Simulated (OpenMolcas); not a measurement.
**CH2Se (methaneselone), step by step**

Aim: the energy (HF/def2-TZVPP), then the energy (CASSCF(12,10)/def2-TZVPP), then a single-point energy (CASPT2(12,10)/def2-TZVPP), then the energy, then the energy (SC-NEVPT2(12,10)/def2-TZVPP), then the energy, then a single-point energy (MC-PDFT[tPBE](12,10)/def2-TZVPP) of CH2Se (methaneselone). 

The calculation is run with OpenMolcas 26.06.

### 1 The structure to begin with

CH2Se: 4 atoms, total charge 0, spin state singlet. SMILES: `C=[Se]`. One bond was lengthened or shortened from a relaxed shape.

Bond lengths: C1–Se2 1.741 Å, C1–H3 1.250 Å, C1–H4 1.087 Å. Angles: Se2–C1–H3 121.8°, Se2–C1–H4 121.8°, H3–C1–H4 116.4°.

### 2 The energy at HF/def2-TZVPP (run 1)

File step1.inp:

```
* CH2Se Hartree-Fock

&GATEWAY
 BasLib=$CurrDir
 Coord
 4
 angstrom
 C       -0.060894       0.120477      -0.070371
 Se       1.452656       0.441287       0.726989
 H       -0.586530      -1.013730      -0.053570
 H       -0.599594       0.895687      -0.609601
 Basis=def2-TZVPP
 Group=NoSym

&SEWARD

&SCF
 PrOrbitals=1 1
```

The basis set def2-TZVPP is read from a file made from the Basis Set Exchange's data (not shown).

On the command line:

```bash
$ export MOLCAS_MEM=1860
$ pymolcas step1.inp > step1.log
```

What it wrote, shortened:

```text
--- Start Module: gateway ---
[...]
--- Stop Module: gateway /rc=_RC_ALL_IS_WELL_ ---
--- Start Module: seward ---
[...]
      Basis functions          107
--- Stop Module: seward /rc=_RC_ALL_IS_WELL_ ---
[...]
--- Start Module: scf ---
[...]
       Convergence after  11 Iterations
[...]
::    Total SCF energy                              -2438.8311830383
[...]
      Total spin, S                                     0.0000000000
[...]
      Total electronic charge=   42.000000
      Total            charge=   -0.000000
[...]
      Dipole Moment (debye):
      Origin of the operator (angstrom)=    1.2154    0.3896    0.6024
                   X= -1.6524E+00               Y= -3.2499E-01               Z= -8.7777E-01           Total=  1.8991E+00
      Quadrupole Moment (debye*angstrom):
[...]
--- Stop Module: scf /rc=_RC_ALL_IS_WELL_ ---
[...]
```

It took 9.6 s on 1 thread of Arm Neoverse V2, shared host; peak memory 0.62 GiB.

### 3 A single-point energy at CASSCF(12,10)/def2-TZVPP (run 2)

File step2.inp:

```
&GATEWAY
  BASLIB=$CurrDir
  COORD
  4
  angstrom
  C       -0.060894       0.120477      -0.070371
  Se       1.452656       0.441287       0.726989
  H       -0.586530      -1.013730      -0.053570
  H       -0.599594       0.895687      -0.609601
  BASIS=def2-TZVPP
  GROUP=NoSym

&SEWARD

&RASSCF
  FILEORB=$CurrDir/step1.ScfOrb
  SPIN=1
  NACTEL=12 0 0
  INACTIVE=15
  RAS2=10
  ORBLISTING=NoCore
  ORBAPPEAR=Compact
```

The basis set def2-TZVPP is read from a file made from the Basis Set Exchange's data (not shown).

On the command line:

```bash
$ export MOLCAS_MEM=1860
$ pymolcas step2.inp > step2.log
```

What it wrote, shortened:

```text
--- Start Module: gateway ---
[...]
--- Stop Module: gateway /rc=_RC_ALL_IS_WELL_ ---
--- Start Module: seward ---
[...]
      Basis functions          107
--- Stop Module: seward /rc=_RC_ALL_IS_WELL_ ---
[...]
--- Start Module: rasscf ---
[...]
      Number of active orbitals                 10
[...]
      Spin quantum number                      0.0
[...]
      Active orbitals                           10
[...]
      Number of CSFs                         13860
[...]
      Number of root(s) required                 1
[...]
 ###    WARNING: Large orbital rotation.                                     ###
 ###############################################################################
      Molecular orbital  24 of symmetry 1 MO space 2  weight is    0.437245
[...]
 ###    WARNING: Large orbital rotation.                                     ###
 ###############################################################################
      Molecular orbital  25 of symmetry 1 MO space 2  weight is    0.195505
[...]
      Convergence after 13 iterations
[...]
      printout of CI-coefficients larger than  0.05 for root  1
      energy=   -2438.945815
      conf/sym  1111111111     Coeff  Weight
             1  2222220000  -0.95347 0.90910
           216  2222022000   0.18931 0.03584
           272  222ud2u0d0   0.05762 0.00332
           317  22u2d2ud00  -0.06417 0.00412
           469  2220220200   0.06429 0.00413
           480  2220220020   0.05083 0.00258
[...]
      Natural orbitals and occupation numbers for root  1
      sym 1:   1.997285   1.978748   1.969085   1.964975   1.903477   1.997799   0.100347   0.035686   0.031002   0.021597
      ************************************************************************************************************************
      *                                                    Final results                                                     *
[...]
::    RASSCF root number  1 Total energy:  -2438.94581490
[...]
      Total electronic charge=   42.000000
      Total            charge=   -0.000000
[...]
      Dipole Moment (debye):
      Origin of the operator (angstrom)=    1.2154    0.3896    0.6024
                   X= -1.3051E+00               Y= -2.2470E-01               Z= -7.0250E-01           Total=  1.4991E+00
      Quadrupole Moment (debye*angstrom):
[...]
--- Stop Module: rasscf /rc=_RC_ALL_IS_WELL_ ---
[...]
```

Wall time 17 s (1 thread of Arm Neoverse V2, shared host); peak memory 0.62 GiB.

### 4 The energy at CASPT2(12,10)/def2-TZVPP (run 3)

File step3.inp:

```
>>> EXPORT MOLCAS_PRINT=2

&GATEWAY
 BasLib = $CurrDir
 Coord
 4
 angstrom
 C       -0.060894       0.120477      -0.070371
 Se       1.452656       0.441287       0.726989
 H       -0.586530      -1.013730      -0.053570
 H       -0.599594       0.895687      -0.609601
 Basis = def2-TZVPP
 Group = NoSym

&SEWARD

&RASSCF
 FileOrb = $CurrDir/step2.RasOrb
 Spin = 1
 Nactel = 12 0 0
 Inactive = 15
 Ras2 = 10
 OrbListing = NoCore
 OrbAppear = Compact

&CASPT2
 IPEA = 0.25
 Imaginary = 0.1
 Frozen = 10
```

The basis set def2-TZVPP is read from a file made from the Basis Set Exchange's data (not shown).

On the command line:

```bash
$ export MOLCAS_MEM=1860
$ pymolcas step3.inp > step3.log
```

What it wrote, shortened:

```text
--- Start Module: gateway ---
[...]
--- Stop Module: gateway /rc=_RC_ALL_IS_WELL_ ---
[...]
      Basis functions          107
[...]
--- Start Module: rasscf ---
[...]
      Number of active orbitals                 10
[...]
      Spin quantum number                      0.0
[...]
      Active orbitals                           10
[...]
      Number of CSFs                         13860
[...]
      Number of root(s) required                 1
[...]
      Convergence after  6 iterations
[...]
      printout of CI-coefficients larger than  0.05 for root  1
      energy=   -2438.945815
      conf/sym  1111111111     Coeff  Weight
             1  2222220000  -0.95347 0.90910
           216  2222022000   0.18930 0.03583
           272  222ud2u0d0   0.05763 0.00332
           317  22u2d2ud00  -0.06419 0.00412
           469  2220220200   0.06427 0.00413
           480  2220220020   0.05086 0.00259
[...]
      Natural orbitals and occupation numbers for root  1
      sym 1:   1.997285   1.978748   1.969084   1.964976   1.903484   1.997798   0.100340   0.035686   0.031002   0.021598
      ************************************************************************************************************************
      *                                                    Final results                                                     *
[...]
::    RASSCF root number  1 Total energy:  -2438.94581490
[...]
      Total electronic charge=   42.000000
      Total            charge=   -0.000000
[...]
      Dipole Moment (debye):
      Origin of the operator (angstrom)=    1.2154    0.3896    0.6024
                   X= -1.3053E+00               Y= -2.2471E-01               Z= -7.0260E-01           Total=  1.4993E+00
      Quadrupole Moment (debye*angstrom):
[...]
--- Stop Module: rasscf /rc=_RC_ALL_IS_WELL_ ---
[...]
--- Start Module: caspt2 ---
[...]
 ###    WARNING: User changed nr of frozen orbitals.                         ###
 ###############################################################################
[...]
      E2 (Variational):          -0.3318067387
      Total energy:           -2439.2776216351
[...]
      Reference weight:           0.91389
[...]
::    CASPT2 Root  1     Total energy:  -2439.27762164
[...]
--- Stop Module: caspt2 /rc=_RC_ALL_IS_WELL_ ---
[...]
```

Wall time 22 s (1 thread of Arm Neoverse V2, shared host); peak memory 0.62 GiB.

### 5 A single-point energy at CASPT2[IPEA 0](12,10)/def2-TZVPP (run 4)

File step4.input:

```
&GATEWAY
  BasLib = $CurrDir
  Coord
  4
  angstrom
  C       -0.060894       0.120477      -0.070371
  Se       1.452656       0.441287       0.726989
  H       -0.586530      -1.013730      -0.053570
  H       -0.599594       0.895687      -0.609601
  Basis = def2-TZVPP
  Group = NoSym

&SEWARD

&RASSCF
  FileOrb = $CurrDir/step2.RasOrb
  Spin = 1
  Nactel = 12 0 0
  Inactive = 15
  Ras2 = 10
  OrbListing = NoCore
  OrbAppear = Compact

&CASPT2
  IPEA = 0
  Imaginary = 0.1
  Frozen = 10
```

The basis set def2-TZVPP is read from a file made from the Basis Set Exchange's data (not shown).

On the command line:

```bash
$ export MOLCAS_MEM=1860
$ pymolcas step4.input > step4.log
```

What it wrote, shortened:

```text
--- Start Module: gateway ---
[...]
--- Stop Module: gateway /rc=_RC_ALL_IS_WELL_ ---
[...]
      Basis functions          107
[...]
--- Start Module: rasscf ---
[...]
      Number of active orbitals                 10
[...]
      Spin quantum number                      0.0
[...]
      Active orbitals                           10
[...]
      Number of CSFs                         13860
[...]
      Number of root(s) required                 1
[...]
      Convergence after  6 iterations
[...]
      printout of CI-coefficients larger than  0.05 for root  1
      energy=   -2438.945815
      conf/sym  1111111111     Coeff  Weight
             1  2222220000  -0.95347 0.90910
           216  2222022000   0.18930 0.03583
           272  222ud2u0d0   0.05763 0.00332
           317  22u2d2ud00  -0.06419 0.00412
           469  2220220200   0.06427 0.00413
           480  2220220020   0.05086 0.00259
[...]
      Natural orbitals and occupation numbers for root  1
      sym 1:   1.997285   1.978748   1.969084   1.964976   1.903484   1.997798   0.100340   0.035686   0.031002   0.021598
      ************************************************************************************************************************
      *                                                    Final results                                                     *
[...]
::    RASSCF root number  1 Total energy:  -2438.94581490
[...]
      Total electronic charge=   42.000000
      Total            charge=   -0.000000
[...]
      Dipole Moment (debye):
      Origin of the operator (angstrom)=    1.2154    0.3896    0.6024
                   X= -1.3053E+00               Y= -2.2471E-01               Z= -7.0260E-01           Total=  1.4993E+00
      Quadrupole Moment (debye*angstrom):
[...]
--- Stop Module: rasscf /rc=_RC_ALL_IS_WELL_ ---
[...]
--- Start Module: caspt2 ---
[...]
 ###    WARNING: User changed nr of frozen orbitals.                         ###
 ###############################################################################
[...]
      E2 (Variational):          -0.3338883697
      Total energy:           -2439.2797032660
[...]
      Reference weight:           0.91213
[...]
::    CASPT2 Root  1     Total energy:  -2439.27970327
[...]
--- Stop Module: caspt2 /rc=_RC_ALL_IS_WELL_ ---
[...]
```

Run time: 23 s. Hardware: 1 thread of Arm Neoverse V2, shared host; peak memory 0.62 GiB.

[end of part 1 of 2]
